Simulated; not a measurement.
**RaB2 (AlB2 type): a single-point run**

Wanted: a converged single-point run for RaB2 (AlB2 type), and a check of what comes out. The structure is shown as the input types it.

Method: DFT PBE, scalar-relativistic, plane waves, PAW.

1 further run of the same task is left out (it didn't finish).

## Step 1: The starting structure

The structure is hexagonal, space group P6/mmm (No. 191). The conventional cell has a = 3.380 Å, b = 3.380 Å, c = 5.058 Å, α = 90.00°, β = 90.00°, γ = 120.00°. Ra (site symmetry 6/mmm) is surrounded by 12 B at 3.19 Å and 6 Ra at 3.38 Å. Around B (site symmetry -6m2) lie 3 B at 1.95 Å.

Structure file:

```xyz
3
Lattice="3.3795 0.0000 0.0000 -1.6898 2.9267 0.0000 0.0000 0.0000 5.0584" Properties=species:S:1:pos:R:3 pbc="T T T"
Ra    0.0000    0.0000    0.0000
B     0.0000    1.9512    2.5292
B     1.6898    0.9756    2.5292
```

## Step 2: Running it

The input, input.yaml:

```yaml
crystal:
  lattice:
    - [3.379504826357, 0.0, 0.0]
    - [-1.689752413178, 2.926737031837, 0.0]
    - [0.0, 0.0, 5.0584110516]
  atoms:
    - { symbol: Ra, position: [0.0, 0.0, 0.0] }
    - { symbol: B, position: [0.3333333333333, 0.6666666666667, 0.5] }
    - { symbol: B, position: [0.6666666666667, 0.3333333333333, 0.5] }
basis:
  ecutwfc: 600
  ecutrho_ratio: 5
kpoints:
  mp_grid: { grid: [12, 12, 8] }
hamiltonian:
  xc: pbe
scf:
  occupations: { method: gaussian, width: 0.05 }
  convergence: { dr2_threshold: 1.0e-20 }
  max_iter: 100
output:
  forces: true
  stress: true
```

Run with:

```console
> dft run input.yaml --threads 2 --pin off --max-ram 3072MiB --backend cpu --events-out ev --progress --plain --runs-dir out
```

What happens when this is run?

The program finished normally. Convergence says nothing about whether the input makes sense.

In the input, scf.convergence.dr2_threshold is 1.0e-20. The risk: threshold needlessly tight. Once met, so tight a threshold does no harm; it costs cycles.

The test: delete scf.convergence.dr2_threshold (the default then holds).

Timing: of two timed runs behind this (inputs of 3 atoms), the shorter needed 7.2 s of wall time and the longer 38 s, on 2 threads of Intel Xeon Platinum 8259CL (Skylake/Cascade Lake). Of these: PBE single point, 38 s. The hosts were shared with other jobs. The program was a development build.
